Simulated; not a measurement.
# Li4Mo: from a guess to a relaxed structure, part 4 of 4

Where does this trial cell of Li4Mo go when cell and atoms are let free?

DFT PBE, scalar-relativistic, plane waves, PAW. The steps go on from the part before.

### 7 Relaxation repeated from the relaxed cell

Input file input.yaml:

```yaml
crystal:
  lattice:
    - [4.8439207238, 0.0, 0.0]
    - [0.0, 4.8439207238, 0.0]
    - [0.0, 0.0, 4.8439207238]
  atoms:
    - { symbol: Li, position: [0.3018334129, 0.3018334129, 0.3018334129] }
    - { symbol: Li, position: [0.6981665871, 0.6981665871, 0.3018334129] }
    - { symbol: Li, position: [0.3018334129, 0.6981665871, 0.6981665871] }
    - { symbol: Li, position: [0.6981665871, 0.3018334129, 0.6981665871] }
    - { symbol: Mo, position: [0.0, 0.0, 0.0], spin: 3.09 }
basis:
  ecutwfc: 420
kpoints:
  mp_grid: { grid: [8, 8, 8] }
hamiltonian:
  xc: pbe
scf:
  occupations: { method: gaussian, width: 0.1 }
output:
  forces: true
  stress: true
  eigenvalues: true
  populations: true
magnetization:
  spin_polarized: true
relax:
  adjacent_minimum: "off"
  f_tol: 0.01
  max_steps: 80
  cell: { stress_tol: 0.05 }
```

Started as:

```bash
dft run input.yaml --threads 1 --pin off --max-ram 2560MiB --backend cpu --events-out ev --progress --plain --runs-dir out
```

Log:

```text
Warning: RAYON_NUM_THREADS=1 ignored (pool sized by the plan → 1); use --threads N
Engine: dft, aarch64-unknown-linux-gnu
Pseudopotentials: kind: paw
Pseudopotential: Li, paw, valence charge 3, recommended cutoff 420 eV (normal), Li.paw
Pseudopotential: Mo, paw, valence charge 14, recommended cutoff 420 eV (normal), Mo.paw
Functional definition: PBE
  parameter kappa = 0.804
  parameter beta = 0.06672455060314922
  exchange = pbe_x(kappa = kappa, mu = beta*pi^2/3)
  correlation = pbe_c(beta = beta)
Crystal: 5 atoms, lattice volume = 113.656 Å³
Basis set: ecut = 420 eV, 2205 PW (Γ), exchange–correlation on 72×72×72 points (8 copies of the dense FFT grid, shifted against one another)
Bands: 20, of which v1, the nominal top of the filled ones, is band 13 counted from 1 (12 counted from 0)
Symmetry: 24 space group operations
Space group: P-43m (ITA 215), of the structure as read, at distance tolerance 4.8e-5 Å
Magnetic group: BNS 215.70 (UNI 1572), of the structure as read, at distance tolerance 4.8e-5 Å
k-points: 35 of 512 (time reversal used)
Non-local potential: Li, projectors of the file, l = 0: 3, l = 1: 2, l = 2: 1
Non-local potential: Mo, projectors of the file, l = 0: 3, l = 1: 2, l = 2: 2, l = 3: 1
PAW form: soft (Blöchl's): semilocal exchange-correlation on the pseudo side does not see the compensation charge
PAW one-centre angular grid: Li, 110 points (default); XC on 64 Gauss nodes
PAW one-centre angular grid: Mo, 590 points (default); XC on 64 Gauss nodes
Initial density: superposition of atomic densities (chi_scale 0.1, normalization cell, long waves kept (reshape's long-wave potential 0.01 eV rms))
Starting moments: Σ|m| = 3.09 μB on 1 of 5 sites
Initial wavefunctions: pseudopotential atomic-orbital guess
Functional: x = pbe(κ = 0.804, μ = 0.2195149727645171), c = pbe(β = 0.06672455060314922)
SCF iter   1: F=—  HF=-5770.221690 eV  |F-HF|=—  |Δ(HF+E_count)|=         —  Δρ=3.15e-2 (↑3.15e-2 ↓2.73e-2)  dr2=1.06e1  dr2_m=6.79e-2  M=3.739 μB ∫|m|=3.831 μB  β_m=0.30  ethr=3.10e-3  ⟨swp⟩=4.4  Hψ=5716  notcnv=0
Mixer restart at iter 1: flushing history
preconditioner: auto → Kerker (q_TF=auto, 2.134 Å⁻¹)  [metal: Δε(μ)=0.018 eV  Ē_g=3.342 eV  σ=0.100 eV  W_gap=0.10  n_scr=18 (ndim 8)  ℏωp=11.0 eV  f_vac=0.000  D(μ)=4.02/eV (n_scr^D=26)]
spin=Collinear: Kerker preconditioning applied to the charge; magnetization (m = ρ↑ − ρ↓) channel mixes plain (no charge-response kernel on spin).
SCF iter   2: F=—  HF=-5769.753597 eV  |F-HF|=—  |Δ(HF+E_count)|=   4.68e-1  Δρ=1.96e-2 (↑1.50e-2 ↓1.96e-2)  dr2=3.79e0  dr2_m=4.43e-2  M=3.809 μB ∫|m|=3.934 μB  β_m=0.50  ethr=3.10e-3  ⟨swp⟩=2.4  Hψ=2902  notcnv=0  defer=96
SCF iter   3: F=—  HF=-5769.115406 eV  |F-HF|=—  |Δ(HF+E_count)|=   6.38e-1  Δρ=1.05e-2 (↑1.05e-2 ↓5.73e-3)  dr2=1.01e-1  dr2_m=4.80e-2  M=3.916 μB ∫|m|=4.184 μB  β_m=0.75  ethr=3.10e-3  ⟨swp⟩=3.0  Hψ=2594  notcnv=0  defer=97
SCF iter   4: F=—  HF=-5769.493775 eV  |F-HF|=—  |Δ(HF+E_count)|=         —  Δρ=5.44e-3 (↑5.44e-3 ↓4.63e-3)  dr2=9.52e-3  dr2_m=2.56e-2  M=4.126 μB ∫|m|=4.557 μB  β_m=0.75  ethr=3.87e-4  ⟨swp⟩=2.1  Hψ=3013  notcnv=0  defer=112
Mixer restart at iter 4: flushing history
SCF iter   5: F=—  HF=-5769.498950 eV  |F-HF|=—  |Δ(HF+E_count)|=   5.17e-3  Δρ=2.24e-3 (↑2.24e-3 ↓1.41e-3)  dr2=3.55e-3  dr2_m=3.22e-3  M=4.129 μB ∫|m|=4.615 μB  β_m=0.87  ethr=3.66e-5  ⟨swp⟩=2.1  Hψ=1801  notcnv=0  defer=113
SCF iter   6: F=—  HF=-5769.502449 eV  |F-HF|=—  |Δ(HF+E_count)|=   3.50e-3  Δρ=4.09e-4 (↑4.09e-4 ↓2.07e-4)  dr2=3.80e-4  dr2_m=4.50e-5  M=4.122 μB ∫|m|=4.658 μB  β_m=0.89  ethr=1.37e-5  ⟨swp⟩=2.0  Hψ=1879  notcnv=0  defer=113
SCF iter   7: F=—  HF=-5769.502658 eV  |F-HF|=—  |Δ(HF+E_count)|=   2.09e-4  Δρ=1.19e-4 (↑1.19e-4 ↓9.46e-5)  dr2=7.24e-5  dr2_m=5.74e-6  M=4.120 μB ∫|m|=4.667 μB  β_m=0.95  ethr=1.46e-6  ⟨swp⟩=2.0  Hψ=1901  notcnv=0  defer=113
SCF iter   8: F=—  HF=-5769.502731 eV  |F-HF|=—  |Δ(HF+E_count)|=   7.24e-5  Δρ=4.14e-5 (↑4.14e-5 ↓3.41e-5)  dr2=5.56e-6  dr2_m=1.05e-6  M=4.119 μB ∫|m|=4.672 μB  β_m=0.97  ethr=2.78e-7  ⟨swp⟩=2.0  Hψ=1772  notcnv=0  defer=113
SCF iter   9: F=—  HF=-5769.502742 eV  |F-HF|=—  |Δ(HF+E_count)|=   1.13e-5  Δρ=2.11e-5 (↑1.49e-5 ↓2.11e-5)  dr2=1.37e-6  dr2_m=2.12e-7  M=4.119 μB ∫|m|=4.673 μB  β_m=0.99  ethr=2.14e-8  ⟨swp⟩=2.0  Hψ=1767  notcnv=0  defer=113
SCF iter  10: F=—  HF=-5769.502745 eV  |F-HF|=—  |Δ(HF+E_count)|=   2.73e-6  Δρ=8.72e-6 (↑8.72e-6 ↓7.74e-6)  dr2=2.61e-8  dr2_m=6.71e-8  M=4.119 μB ∫|m|=4.673 μB  β_m=0.99  ethr=5.25e-9  ⟨swp⟩=2.0  Hψ=1781  notcnv=0  defer=113
iter 11 did not close the SCF: its close was put off until two iterations running show no level that it waits for move by more than its bar (scf_convergence_deferred on its scf_iter line)
SCF iter  11: F=-5769.502746 eV  HF=-5769.502746 eV  |F-HF|=4.64e-8  |Δ(HF+E_count)|=   9.09e-7  Δρ=3.53e-6 (↑3.53e-6 ↓2.55e-6)  dr2=7.43e-9  dr2_m=8.86e-9  M=4.120 μB ∫|m|=4.673 μB  β_m=1.00  ethr=1.00e-10  ⟨swp⟩=7.1  Hψ=6369  notcnv=0
iter 12 did not close the SCF: its close was put off until two iterations running show no level that it waits for move by more than its bar (scf_convergence_deferred on its scf_iter line)
SCF iter  12: F=-5769.502746 eV  HF=-5769.502746 eV  |F-HF|=2.82e-9  |Δ(HF+E_count)|=   1.38e-7  Δρ=1.00e-6 (↑6.60e-7 ↓1.00e-6)  dr2=5.61e-9  dr2_m=3.37e-10  M=4.120 μB ∫|m|=4.673 μB  β_m=1.00  ethr=2.86e-11  ⟨swp⟩=2.3  Hψ=4559  notcnv=0
SCF iter  13: F=-5769.502746 eV  HF=-5769.502746 eV  |F-HF|=4.26e-10  |Δ(HF+E_count)|=   4.15e-9  Δρ=2.68e-7 (↑2.68e-7 ↓2.03e-7)  dr2=5.85e-10  dr2_m=8.53e-12  M=4.120 μB ∫|m|=4.673 μB  ethr=2.16e-11  ⟨swp⟩=1.2  Hψ=3579  notcnv=0
SCF 1 converged in 13 iterations: F = -5769.502746 eV  dr2 = 5.85e-10
relax step   1: F+E_penalty+E_count = -5769.50274566 eV  Δ(F+E_penalty+E_count) = +0.000e0 eV  max|allowed force component| = 2.751e-3 eV/Å  Δτ_max = 0.0000 Å  P = +0.029 GPa  Ω = 113.656 Å³  (13 SCF iters, dr2 threshold 1.00e-7 eV, accepted)
Initial density: handed on by an earlier stage of this run
Starting moments: Σ|m| = 3.09 μB on 1 of 5 sites; this step starts from the density that it was given
Initial wavefunctions: pseudopotential atomic-orbital guess (no wavefunctions were taken with the density)
iter 1 solved again at ethr=1.41e-7 eV; its pass at ethr=3.10e-3 eV (dr2=3.66e-5 eV) is discarded
SCF iter   1: F=—  HF=-5769.502748 eV  |F-HF|=—  |Δ(HF+E_count)|=         —  Δρ=3.56e-7 (↑3.56e-7 ↓2.59e-7)  dr2=1.40e-10  dr2_m=6.74e-11  M=4.120 μB ∫|m|=4.673 μB  β_m=0.65  ethr=1.41e-7  ⟨swp⟩=3.0  Hψ=9554  notcnv=0
eigensolver tolerance schedule: the retry pair's looser diagonalisation over-reported the residual by 262144.59 of it (diagonalisation noise at an unbounded share of the residual, at the tolerance the schedule requests for it); recorded, not acted on — ethr = c·dr2/N_el stays at c = 1.0e-1
preconditioner: auto → none  [metal: Δε(μ)=0.063 eV  Ē_g=3.709 eV  σ=0.100 eV  W_gap=0.33  n_scr=6 (ndim 8)  ℏωp=11.0 eV  f_vac=0.000  D(μ)=2.33/eV (n_scr^D=18)]
SCF iter   2: F=—  HF=-5769.502746 eV  |F-HF|=—  |Δ(HF+E_count)|=   2.49e-6  Δρ=2.23e-7 (↑2.23e-7 ↓1.42e-7)  dr2=1.08e-10  dr2_m=2.28e-11  M=4.120 μB ∫|m|=4.673 μB  β_m=0.38  ethr=1.00e-12  ⟨swp⟩=3.3  Hψ=2902  notcnv=0
SCF iter   3: F=—  HF=-5769.502746 eV  |F-HF|=—  |Δ(HF+E_count)|=  1.64e-11  Δρ=1.55e-7 (↑1.55e-7 ↓9.16e-8)  dr2=4.14e-11  dr2_m=1.13e-11  M=4.120 μB ∫|m|=4.673 μB  β_m=0.69  ethr=1.00e-12  ⟨swp⟩=1.0  Hψ=1400  notcnv=0
SCF iter   4: F=-5769.502746 eV  HF=-5769.502746 eV  |F-HF|=9.09e-12  |Δ(HF+E_count)|=  4.73e-11  Δρ=5.77e-8 (↑5.31e-8 ↓5.77e-8)  dr2=2.52e-11  dr2_m=1.46e-12  M=4.120 μB ∫|m|=4.673 μB  ethr=1.00e-12  ⟨swp⟩=2.5  Hψ=4268  notcnv=0
SCF 2 converged in 4 iterations: F = -5769.502746 eV  dr2 = 2.52e-11
relax step   2: F+E_penalty+E_count = -5769.50274566 eV  Δ(F+E_penalty+E_count) = -4.311e-10 eV  max|allowed force component| = 2.754e-3 eV/Å  Δτ_max = 0.0000 Å  P = +0.029 GPa  Ω = 113.656 Å³  stress off target by 2.93e-2 GPa  SCF on the basis re-selected at this cell (its energy is not comparable with the rows above)  (4 SCF iters)
basis re-selected at this cell: Δ(F+E_penalty+E_count) = -4.311e-10 eV, ΔP = +0.000 GPa vs the last step (what re-selecting the basis moved, of the pressure what is left beyond the Pulay correction that the steps carried, after the strain that the cell walked since its last selection, with what the two solves' SCF thresholds leave and, on support functions, any second-order correction that the steps lacked; it is no measure of the basis error at this ecutwfc). This SCF's stress stands 2.93e-2 GPa from its target on what of the cell is left free (relax.cell.stress_tol is 5.00e-2 GPa) and its largest allowed force component is 2.75e-3 eV/Å (relax.f_tol is 1.00e-2 eV/Å): within both
SCF converged after 4 iterations
Magnetization: 4.1198 μB (15.0599 up, 10.9401 down)
Absolute magnetization: 4.6746 μB (∫|ρ↑−ρ↓|, with the PAW one-centre terms)
Spin contamination: 0.3091 ħ² per cell (⟨S²⟩ above its minimum at these occupations)
Per-site moments (μB) at R_I (Å): [(0.04456444339953428, 1.0445973541290134), (0.04456444339953419, 1.0445973541290134), (0.04456444339953427, 1.0445973541290134), (0.04456444339953423, 1.0445973541290134), (2.8128756764587086, 1.0445973541290134)]
Free energy (F): -5769.502746 eV
Harris-Foulkes:  -5769.502746 eV  (|F-HF|=9.09e-12)
Internal energy: -5769.491104 eV  (E = F + TS)
E sigma→0 (E₀):  -5769.496925 eV
Entropy (-TS):   -0.011642 eV (-2.328 meV/atom)
Fermi energy:    2.899154 eV
--- Per-component energies (eV) ---
  E_band       = -637.393572
  E_kinetic    = 525.078378
  E_local      = -2306.356348  (includes V_loc(G=0)·N_el)
  E_nonlocal   = 16.703008
  E_hartree    = 800.784067
  E_xc         = -220.665331
  E_vxc        = -276.553601  (∫ρ·V_xc dr)
  E_paw        = -3287.843751  (= ΣΔE_a)
  E_vpaw       = -197.833013  (= ΣTr[D̂ρ^β])
  E_aug_tail   = 0.000092  (compensation charges beyond the density's cutoff)
  E_ewald      = -1297.191219
  E_smearing   = -0.011642  (= −TS)
  E_closure    = 0.000000  (closes the sum)
  Σ components = -5769.502746   (vs F -5769.502746, Δ=0.00e0)
--- Forces (eV/Å), atoms counted from 1 ---
  atom   1  Li     0.00275437     0.00275437     0.00275437
  atom   2  Li    -0.00275437    -0.00275437     0.00275437
  atom   3  Li     0.00275437    -0.00275437    -0.00275437
  atom   4  Li    -0.00275437     0.00275437    -0.00275437
  atom   5  Mo     0.00000000    -0.00000000    -0.00000000
  max |Σ_I F_I| component: 4.11e-17 eV/Å
--- Stress (GPa, compression-positive) ---
        0.029279       0.000000       0.000000
       -0.000000       0.029279      -0.000000
        0.000000       0.000000       0.029279
  P = ⅓ Tr σ = 0.0293 GPa (0.293 kbar)
--- Band table (eV; the first three rows and the last of 70) ---
  k-point 0 ↑: bands = ["-58.5469", "-43.5528", "-43.5291", "-43.5291", "-43.5291", "-32.7853", "-32.7853", "-32.7853", "-0.8957", "1.1238", "1.1238", "1.6353", "1.6353", "1.6353", "3.2129", "5.6572", "5.6572", "5.6572", "6.1366", "6.1366"]
  k-point 1 ↑: bands = ["-58.5469", "-43.5527", "-43.5292", "-43.5291", "-43.5291", "-32.7855", "-32.7853", "-32.7853", "-0.8124", "1.1473", "1.1494", "1.6087", "1.6087", "1.6232", "3.0949", "4.9846", "5.7048", "5.7048", "6.0973", "7.0663"]
  k-point 2 ↑: bands = ["-58.5469", "-43.5525", "-43.5294", "-43.5291", "-43.5291", "-32.7858", "-32.7853", "-32.7853", "-0.5778", "1.1899", "1.2062", "1.5468", "1.5468", "1.5963", "2.7168", "4.5955", "5.8142", "5.8142", "5.9932", "7.2691"]
  k-point 34 ↓: bands = ["-56.3991", "-43.5270", "-43.5081", "-43.5081", "-43.5081", "-30.3880", "-30.3880", "-30.3880", "2.3455", "2.3455", "2.3455", "2.7635", "3.9064", "3.9064", "3.9064", "4.5542", "4.5542", "5.0333", "6.2034", "6.2034"]
--- Relaxed structure (1 steps of the walk, 1 accepted, 1 SCFs on fresh bases) ---
  F+E_penalty+E_count = -5769.50274566 eV   max|allowed force component| = 2.754e-3 eV/Å   (the final SCF, on the basis selected at the relaxed cell)
  cell:  # Å, volume = 113.6557 Å³
    - [4.8439207238, 0.0, 0.0]
    - [0.0, 4.8439207238, 0.0]
    - [0.0, 0.0, 4.8439207238]
  atoms:
    - { symbol: Li, position: [0.3018334129, 0.3018334129, 0.3018334129] }
    - { symbol: Li, position: [0.6981665871, 0.6981665871, 0.3018334129] }
    - { symbol: Li, position: [0.3018334129, 0.6981665871, 0.6981665871] }
    - { symbol: Li, position: [0.6981665871, 0.3018334129, 0.6981665871] }
    - { symbol: Mo, position: [0.0, 0.0, 0.0] }
--- Löwdin populations: 5 sites ---
  site symbol       q [e]    m [muB]
     0     Li      2.7727    -0.0539
     1     Li      2.7727    -0.0539
     2     Li      2.7727    -0.0539
     3     Li      2.7727    -0.0539
     4     Mo     14.4487     4.4118
  spilling = 0.017705 (of n_electrons = 26.000000)
```

Wall time 47 s (1 thread of Arm Neoverse V1, shared host); peak memory 0.43 GiB.

Relaxation path:

| step | energy from step 1 (eV/cell) | largest force component (eV/Å) | pressure (GPa) | volume (Å³) |
| --- | --- | --- | --- | --- |
| 1 | 0.0000 | 0.0028 | 0.03 | 113.66 |
| 2 | 0.0000 | 0.0028 | 0.03 | 113.66 |

Step 1 is the start. Step 2 repeats the geometry before it on a plane-wave basis chosen anew for that cell, so its energy need not be comparable with the rows above.

|  | before | after | change |
| --- | --- | --- | --- |
| a (Å) | 4.844 | 4.844 | 0.0 % |
| b (Å) | 4.844 | 4.844 | 0.0 % |
| c (Å) | 4.844 | 4.844 | 0.0 % |
| volume (Å³/atom) | 22.73 | 22.73 | 0.0 % |
| shortest distance (Å) | 2.532 | 2.532 | 0.0 % |
| space group (0.01 Å) | P-43m | P-43m | same |

Forces and stress were held to the start's 24 operations: a distortion of lower symmetry was not tested.

Per atom:

```csv
atom,moment in the atom's sphere (μB),Löwdin electrons
Li1,0.04,2.77
Li2,0.04,2.77
Li3,0.04,2.77
Li4,0.04,2.77
Mo5,2.81,14.45
```

The Löwdin counts miss 0.46 of the 26 electrons, which the atomic orbitals do not span, so they are no charges.

### 8 Results

This closing draws on all 4 parts. Changes of volume or cell count from the first structure of part 1.

| quantity | value |
| --- | --- |
| symmetry at the end (tolerance 0.05 Å) | space group P-43m (No. 215) |
| conventional cell | a = 4.844 Å, b = 4.844 Å, c = 4.844 Å, α = 90.00°, β = 90.00°, γ = 90.00° |
| volume | 22.73 Å³/atom |
| energy over the elements | +1.05 eV/atom |
| gap on the mesh | none (metal) |
| total moment | 4.12 μB/cell |

In words: The space group P-43m (No. 215) is kept, and the volume per atom grows by 65.3 % from the first guess. The formation energy is positive, so the separate elements lie lower. No finished test with a distortion of lower symmetry is shown, so the end may be a saddle point. Other magnetic orders were not searched.
